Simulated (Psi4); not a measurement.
**C2H2BF+ (SMILES [CH+]=[C]BF): UHSE03/jun-cc-pV(D+d)Z**

Aim: the electrostatic solvation energy at fixed shape (IEF-PCM, dichloromethane) of C2H2BF+ at UHSE03/jun-cc-pV(D+d)Z, from 2 runs. 

The results are computed with Psi4 1.11.

2 further runs of the same task are left out: 1 that didn't finish, 1 set aside as unsound or not needed.

**1. The molecule**

C2H2BF+: 6 atoms, total charge +1, spin state doublet. SMILES: `[CH+]=[C]BF`. The shape is that of a GFN2-xTB optimisation.

Bond lengths: C1–C2 1.217 Å, C2–B3 1.497 Å, B3–F4 1.266 Å, C1–H5 1.067 Å, B3–H6 1.214 Å. Angles: C1–C2–B3 178.7°, C2–B3–F4 133.1°, C2–C1–H5 171.3°, C2–B3–H6 107.5°, F4–B3–H6 119.4°.

**2. Energy and one-electron properties at UHSE03/jun-cc-pV(D+d)Z**

job.json reads:

```json
{
 "schema_name": "qcschema_input",
 "schema_version": 1,
 "molecule": {
  "schema_name": "qcschema_molecule",
  "schema_version": 2,
  "symbols": ["C", "C", "B", "F", "H", "H"],
  "geometry": [-0.92169502, 1.66352591, -2.32496785, -0.21170602, 0.40169908, -0.53851525, 0.62733238, -1.19840762, 1.63829806, 0.05323358, -3.40558883, 2.35951204, -1.71760987, 2.52902047, -3.9640218, 2.17044494, 0.00975099, 2.8296759],
  "molecular_charge": 1,
  "molecular_multiplicity": 2,
  "fix_symmetry": "c1",
  "fix_com": true,
  "fix_orientation": true
 },
 "driver": "energy",
 "model": {
  "method": "hse03",
  "basis": "jun-cc-pV(D+d)Z"
 },
 "keywords": {
  "reference": "uks",
  "scf_type": "pk",
  "scf_properties": ["LOWDIN_CHARGES", "ESP_AT_NUCLEI", "MULLIKEN_CHARGES", "WIBERG_LOWDIN_INDICES"]
 }
}
```

Command:

```
$ psi4 --qcschema job.json -n 1 --memory 1600MB
```

stdout:

```text
Psi4 1.11 release

   => Loading Basis Set <=

    Name: JUN-CC-PV(D+D)Z
    Role: ORBITAL
    Keyword: BASIS

         ---------------------------------------------------------
                                   SCF
                              UKS Reference
                        1 Threads,   1525 MiB Core
         ---------------------------------------------------------

  ==> Geometry <==

    Molecular point group: c1
    Full point group: C1

    Geometry (in Bohr), charge = 1, multiplicity = 2:

       Center              X                  Y                   Z               Mass
    ------------   -----------------  -----------------  -----------------  -----------------
         C           -0.921695020000     1.663525910000    -2.324967850000    12.000000000000
         C           -0.211706020000     0.401699080000    -0.538515250000    12.000000000000
         B            0.627332380000    -1.198407620000     1.638298060000    11.009305360000
         F            0.053233580000    -3.405588830000     2.359512040000    18.998403162730
         H           -1.717609870000     2.529020470000    -3.964021800000     1.007825032230
         H            2.170444940000     0.009750990000     2.829675900000     1.007825032230

  Running in c1 symmetry.

  Rotational constants: A =      1.84939  B =      0.12147  C =      0.11398 [cm^-1]
  Rotational constants: A =  55443.37251  B =   3641.48535  C =   3417.06493 [MHz]
  Nuclear repulsion =   82.962162612855181

  Charge       = 1
  Multiplicity = 2
  Electrons    = 27
  Nalpha       = 14
  Nbeta        = 13

  ==> Algorithm <==

  SCF Algorithm Type is PK.
  DIIS enabled.
  MOM disabled.
  Fractional occupation disabled.
  Guess Type is SAD.
  Energy threshold   = 1.00e-06
  Density threshold  = 1.00e-06
  Integral threshold = 1.00e-12

  ==> Primary Basis <==

  Basis Set: JUN-CC-PV(D+D)Z
    Blend: JUN-CC-PV(D+D)Z
    Number of shells: 38
    Number of basis functions: 82
    Number of Cartesian functions: 86
    Spherical Harmonics?: true
    Max angular momentum: 2

  ==> DFT Potential <==

   => LibXC <=

    Version 7.1.2

   => Composite Functional: HSE03 <=

    HSE03 Hyb-GGA Exchange-Correlation Functional

    Deriv               =              1
    GGA                 =           TRUE
    Meta                =          FALSE

    Exchange Hybrid     =           TRUE
    MP2 Hybrid          =          FALSE

   => Exchange Functionals <=

    1.0000   short-range part of the PBE (default w=0 gives PBEh) [omega = 0.1061]
    -0.2500   short-range part of the PBE (default w=0 gives PBEh) [omega = 0.1061]

   => Exact (HF) Exchange <=

    -0.2500            HF,LR [omega = 0.1061]
    0.2500               HF

   => Correlation Functionals <=

    1.0000   Perdew, Burke & Ernzerhof

   => LibXC Density Thresholds  <==

    XC_HYB_GGA_XC_HSE03:  1.00E-15

   => Molecular Quadrature <=

    Radial Scheme          =       TREUTLER
    Pruning Scheme         =           NONE
    Nuclear Scheme         =       TREUTLER

    Blocking Scheme        =         OCTREE
    BS radius alpha        =              1
    Pruning alpha          =              1
    Radial Points          =             75
    Spherical Points       =            302
    Total Points           =         131835
    Total Blocks           =           1035
    Max Points             =            256
    Max Functions          =             82
    Weights Tolerance      =       1.00E-15

  ==> Integral Setup <==

  Using in-core PK algorithm.
   Calculation information:
      Number of atoms:                   6
      Number of AO shells:              38
      Number of primitives:            106
      Number of atomic orbitals:        86
      Number of basis functions:        82

      Integral cutoff                 1.00e-12
      Number of threads:                 1

  Performing in-core PK
  Using 17375718 doubles for integral storage.
  We computed 267215 shell quartets total.
  Whereas there are 274911 unique shell quartets.

  Computing range-separated integrals for PK
  We computed 267215 wK shell quartets total.
  Whereas there are 274911 wK unique shell quartets.

  ==> DiskJK: Disk-Based J/K Matrices <==

    J tasked:                  Yes
    K tasked:                  Yes
    wK tasked:                 Yes
    Omega:               1.061E-01
    Memory [MiB]:              859
    Schwarz Cutoff:          1E-12

  Cached 100.0% of DFT collocation blocks in 0.279 [GiB].

  Minimum eigenvalue in the overlap matrix is 2.1192465507E-04.
  Reciprocal condition number of the overlap matrix is 3.1018788405E-05.
    Using symmetric orthogonalization.

  ==> Pre-Iterations <==

  SCF Guess: Superposition of Atomic Densities via on-the-fly atomic UHF (no occupation information).

   -------------------------
    Irrep   Nso     Nmo
   -------------------------
     A         82      82
   -------------------------
    Total      82      82
   -------------------------

  ==> Iterations <==

                        Total Energy        Delta E     RMS |[F,P]|

   @UKS iter SAD:  -201.38655487028842   -2.01387e+02   0.00000e+00
   @UKS iter   1:  -201.60176423735243   -2.15209e-01   6.40401e-03 DIIS/ADIIS
   @UKS iter   2:  -201.40214728184469    1.99617e-01   8.99081e-03 DIIS/ADIIS
   @UKS iter   3:  -201.74702341577165   -3.44876e-01   2.61544e-03 DIIS/ADIIS
   @UKS iter   4:  -201.75937378464610   -1.23504e-02   2.18943e-03 DIIS/ADIIS
   @UKS iter   5:  -201.77864230996732   -1.92685e-02   6.08253e-04 DIIS/ADIIS
   @UKS iter   6:  -201.77971657526061   -1.07427e-03   3.29038e-04 DIIS/ADIIS
   @UKS iter   7:  -201.78014442589907   -4.27851e-04   1.98051e-04 DIIS/ADIIS
   @UKS iter   8:  -201.78031032363324   -1.65898e-04   3.30855e-05 DIIS
   @UKS iter   9:  -201.78031927483497   -8.95120e-06   9.19338e-06 DIIS
   @UKS iter  10:  -201.78032045195721   -1.17712e-06   2.74797e-06 DIIS
   @UKS iter  11:  -201.78032064299330   -1.91036e-07   1.24241e-06 DIIS
   @UKS iter  12:  -201.78032067416348   -3.11702e-08   5.37010e-07 DIIS
  Energy and wave function converged.

  ==> Post-Iterations <==

   Electrons on quadrature grid:
      Nalpha   =   13.9999948920 ; deviation = -5.108e-06
      Nbeta    =   12.9999933142 ; deviation = -6.686e-06
      Ntotal   =   26.9999882062 ; deviation = -1.179e-05

   @Spin Contamination Metric:   8.003396804E-03
   @S^2 Expected:                7.500000000E-01
   @S^2 Observed:                7.580033968E-01
   @S   Expected:                5.000000000E-01
   @S   Observed:                5.000000000E-01

    Orbital Energies [Eh]
    ---------------------

    Alpha Occupied:

       1A    -25.050509     2A    -10.594983     3A    -10.564884
       4A     -7.128711     5A     -1.513306     6A     -1.117541
       7A     -0.892725     8A     -0.828595     9A     -0.790552
      10A     -0.751809    11A     -0.723996    12A     -0.646303
      13A     -0.618275    14A     -0.605796

    Alpha Virtual:

      15A     -0.349012    16A     -0.308148    17A     -0.178726
      18A     -0.163020    19A     -0.148434    20A     -0.132165
      21A     -0.112884    22A     -0.098451    23A     -0.082924
      24A     -0.062318    25A     -0.054003    26A     -0.043535
      27A     -0.020872    28A     -0.011892    29A     -0.010484
      30A      0.010382    31A      0.036849    32A      0.043278
      33A      0.051094    34A      0.051555    35A      0.079747
      36A      0.115246    37A      0.195748    38A      0.209126
      39A      0.228861    40A      0.246213    41A      0.319747
      42A      0.349966    43A      0.355621    44A      0.383263
      45A      0.415381    46A      0.457087    47A      0.465350
      48A      0.523026    49A      0.551095    50A      0.565107
      51A      0.636669    52A      0.679859    53A      0.704379
      54A      0.725461    55A      0.806388    56A      0.851258
      57A      0.906523    58A      0.961858    59A      0.990482
      60A      1.075806    61A      1.094790    62A      1.159082
      63A      1.207093    64A      1.219912    65A      1.246924
      66A      1.343800    67A      1.345871    68A      1.392152
      69A      1.393611    70A      1.702423    71A      1.845169
      72A      1.941889    73A      1.974113    74A      2.106543
      75A      2.230244    76A      2.383987    77A      2.919909
      78A      3.324747    79A      3.355464    80A      3.517977
      81A      3.707616    82A      3.951969

    Beta Occupied:

       1A    -25.049150     2A    -10.586042     3A    -10.559537
       4A     -7.128315     5A     -1.510156     6A     -1.082195
       7A     -0.879620     8A     -0.820661     9A     -0.783420
      10A     -0.736352    11A     -0.723080    12A     -0.607939
      13A     -0.597339

    Beta Virtual:

      14A     -0.507142    15A     -0.343751    16A     -0.259097
      17A     -0.173262    18A     -0.158441    19A     -0.141875
      20A     -0.126298    21A     -0.107415    22A     -0.096870
      23A     -0.070981    24A     -0.060844    25A     -0.050409
      26A     -0.038676    27A     -0.014982    28A     -0.010098
      29A     -0.008702    30A      0.018146    31A      0.042834
      32A      0.045600    33A      0.052032    34A      0.057298
      35A      0.083205    36A      0.119410    37A      0.197630
      38A      0.215035    39A      0.235600    40A      0.250918
      41A      0.325513    42A      0.356035    43A      0.388921
      44A      0.400168    45A      0.421179    46A      0.469464
      47A      0.470601    48A      0.537350    49A      0.553911
      50A      0.571866    51A      0.654211    52A      0.703079
      53A      0.735125    54A      0.735820    55A      0.824303
      56A      0.865509    57A      0.913339    58A      0.965028
      59A      1.012926    60A      1.099968    61A      1.109018
      62A      1.168153    63A      1.209826    64A      1.227338
      65A      1.264788    66A      1.353139    67A      1.357745
      68A      1.403689    69A      1.413249    70A      1.722748
      71A      1.855474    72A      1.963916    73A      1.978274
      74A      2.120180    75A      2.244276    76A      2.394499
      77A      2.930439    78A      3.327344    79A      3.358517
      80A      3.519507    81A      3.711642    82A      3.954349

    Final Occupation by Irrep:
              A
    DOCC [    13 ]
    SOCC [     1 ]
    NA   [    14 ]
    NB   [    13 ]

  @UKS Final Energy:  -201.78032067416348

   => Energetics <=

    Nuclear Repulsion Energy =             82.9621626128551810
    One-Electron Energy =                -432.0523685917197554
    Two-Electron Energy =                 167.3724615218844463
    DFT Exchange-Correlation Energy =     -20.0625762171833628
    Empirical Dispersion Energy =           0.0000000000000000
    VV10 Nonlocal Energy =                  0.0000000000000000
    Total Energy =                       -201.7803206741634767

  UHF NO Occupations:
  HONO-2 :   12  A 1.9995099
  HONO-1 :   13  A 1.9971846
  HONO-0 :   14  A 1.0000000
  LUNO+0 :   15  A 0.0028154
  LUNO+1 :   16  A 0.0004901
  LUNO+2 :   17  A 0.0003048
  LUNO+3 :   18  A 0.0002893

Computation Completed

Properties will be evaluated at   0.000000,   0.000000,   0.000000 [a0]

Properties computed using the SCF density matrix

 Electrostatic potentials at the nuclear coordinates:
 ---------------------------------------------
   Center     Electrostatic Potential (a.u.)
 ---------------------------------------------
    1  C           -14.414015182208
    2  C           -14.444817249505
    3  B           -11.107558058856
    4  F           -26.297690836689
    5  H            -0.727741370322
    6  H            -0.805554908605
 ---------------------------------------------

 Multipole Moments:

 ------------------------------------------------------------------------------------
     Multipole            Electronic (a.u.)      Nuclear  (a.u.)        Total (a.u.)
 ------------------------------------------------------------------------------------

 L = 1.  Multiply by 2.5417464519 to convert [e a0] to [Debye]
 Dipole X            :          2.5687408           -2.7318071           -0.1630662
 Dipole Y            :         22.4947368          -21.7122162            0.7825206
 Dipole Z            :        -11.8466242           11.1118542           -0.7347701
 Magnitude           :                                                    1.0857330

 ------------------------------------------------------------------------------------
  Mulliken Charges: (a.u.)
   Center  Symbol    Alpha    Beta     Spin     Total
       1     C     3.21196  2.72336  0.48861  0.06468
       2     C     2.92739  2.62955  0.29784  0.44306
       3     B     2.45756  2.44408  0.01347  0.09836
       4     F     4.48268  4.43650  0.04618  0.08082
       5     H     0.40287  0.42380 -0.02092  0.17333
       6     H     0.51754  0.34271  0.17483  0.13975

   Total alpha = 14.00000, Total beta = 13.00000, Total charge =  1.00000

  Lowdin Charges: (a.u.)
   Center  Symbol    Alpha    Beta     Spin     Total
       1     C     3.06841  2.60211  0.46630  0.32947
       2     C     3.05053  2.77427  0.27625  0.17520
       3     B     2.53177  2.43939  0.09238  0.02883
       4     F     4.44568  4.41331  0.03237  0.14102
       5     H     0.42814  0.43044 -0.00231  0.14142
       6     H     0.47547  0.34047  0.13501  0.18406

  Total alpha = 14.00000, Total beta = 13.00000, Total charge =  1.00000

  Wiberg Bond Indices using Orthogonal Lowdin Orbitals:

  Total Bond Index:
  Irrep: 1 Size: 6 x 6

                 1                   2                   3                   4                   5

    1     0.00000000000000     2.57778302922495     0.31406430345250     0.05525435328283     0.91880916327826
    2     2.57778302922495     0.00000000000000     1.23503560295624     0.15367429685316     0.11866978879199
    3     0.31406430345250     1.23503560295624     0.00000000000000     1.95610526501797     0.01497621477950
    4     0.05525435328283     0.15367429685316     1.95610526501797     0.00000000000000     0.00174207828525
    5     0.91880916327826     0.11866978879199     0.01497621477950     0.00174207828525     0.00000000000000
    6     0.05664591162084     0.17693903892840     0.68150670528669     0.06620521108407     0.00126386165765

                 6

    1     0.05664591162084
    2     0.17693903892840
    3     0.68150670528669
    4     0.06620521108407
    5     0.00126386165765
    6     0.00000000000000

  Alpha Contribution:
  Irrep: 1 Size: 6 x 6

                 1                   2                   3                   4                   5

    1     0.00000000000000     1.49604572222295     0.14198563079918     0.01845984097061     0.46222108386852
    2     1.49604572222295     0.00000000000000     0.58355279053329     0.06361161975711     0.06328616950993
    3     0.14198563079918     0.58355279053329     0.00000000000000     0.97950447281117     0.00740462015882
    4     0.01845984097061     0.06361161975711     0.97950447281117     0.00000000000000     0.00073045639088
    5     0.46222108386852     0.06328616950993     0.00740462015882     0.00073045639088     0.00000000000000
    6     0.01266612526547     0.04880937118846     0.41937909630505     0.03929287795108     0.00035514541338

                 6

    1     0.01266612526547
    2     0.04880937118846
    3     0.41937909630505
    4     0.03929287795108
    5     0.00035514541338
    6     0.00000000000000

  Beta Contribution:
  Irrep: 1 Size: 6 x 6

                 1                   2                   3                   4                   5

    1     0.00000000000000     1.08173730700200     0.17207867265333     0.03679451231222     0.45658807940973
    2     1.08173730700200     0.00000000000000     0.65148281242295     0.09006267709605     0.05538361928206
    3     0.17207867265333     0.65148281242295     0.00000000000000     0.97660079220680     0.00757159462068
    4     0.03679451231222     0.09006267709605     0.97660079220680     0.00000000000000     0.00101162189436
    5     0.45658807940973     0.05538361928206     0.00757159462068     0.00101162189436     0.00000000000000
    6     0.04397978635537     0.12812966773994     0.26212760898164     0.02691233313299     0.00090871624427

                 6

    1     0.04397978635537
    2     0.12812966773994
    3     0.26212760898164
    4     0.02691233313299
    5     0.00090871624427
    6     0.00000000000000

  Atomic Valences:

 #  #
 Irrep: 1
      1:    3.922556760859386
      2:    4.262101756754746
      3:    4.201688091492904
      4:    2.232981204523273
      5:    1.055461106792650
      6:    0.982560728577650

	total time  =         23 seconds =       0.38 minutes

    Psi4 run time: 0:00:23.26
```

The result, in JSON:

```text
{
 "driver": "energy",
 "model": {
  "method": "hse03",
  "basis": "jun-cc-pV(D+d)Z"
 },
 "success": true,
 "return_result": -201.78032067416348,
 "properties": {
  "calcinfo_nbasis": 82,
  "calcinfo_nmo": 82,
  "calcinfo_nalpha": 14,
  "calcinfo_nbeta": 13,
  "calcinfo_natom": 6,
  "nuclear_repulsion_energy": 82.96216261285518,
  "return_energy": -201.78032067416348,
  "scf_one_electron_energy": -432.05236859171976,
  "scf_two_electron_energy": 167.37246152188445,
  "scf_xc_energy": -20.062576217183363,
  "scf_dipole_moment": [-0.16306624146772863, 0.7825206388546349, -0.7347700816140215],
  "scf_total_energy": -201.78032067416348,
  "scf_iterations": 12
 }
}
```

Wall time 25 s (1 thread of Intel Xeon Platinum 8375C at 2.90GHz (Ice Lake), shared host); peak memory 0.65 GiB.

Atomic charges (e):

```csv
atom,Löwdin,Mulliken
C1,+0.329,+0.065
C2,+0.175,+0.443
B3,+0.029,+0.098
F4,+0.141,+0.081
H5,+0.141,+0.173
H6,+0.184,+0.140
```

[end of part 1 of 2]
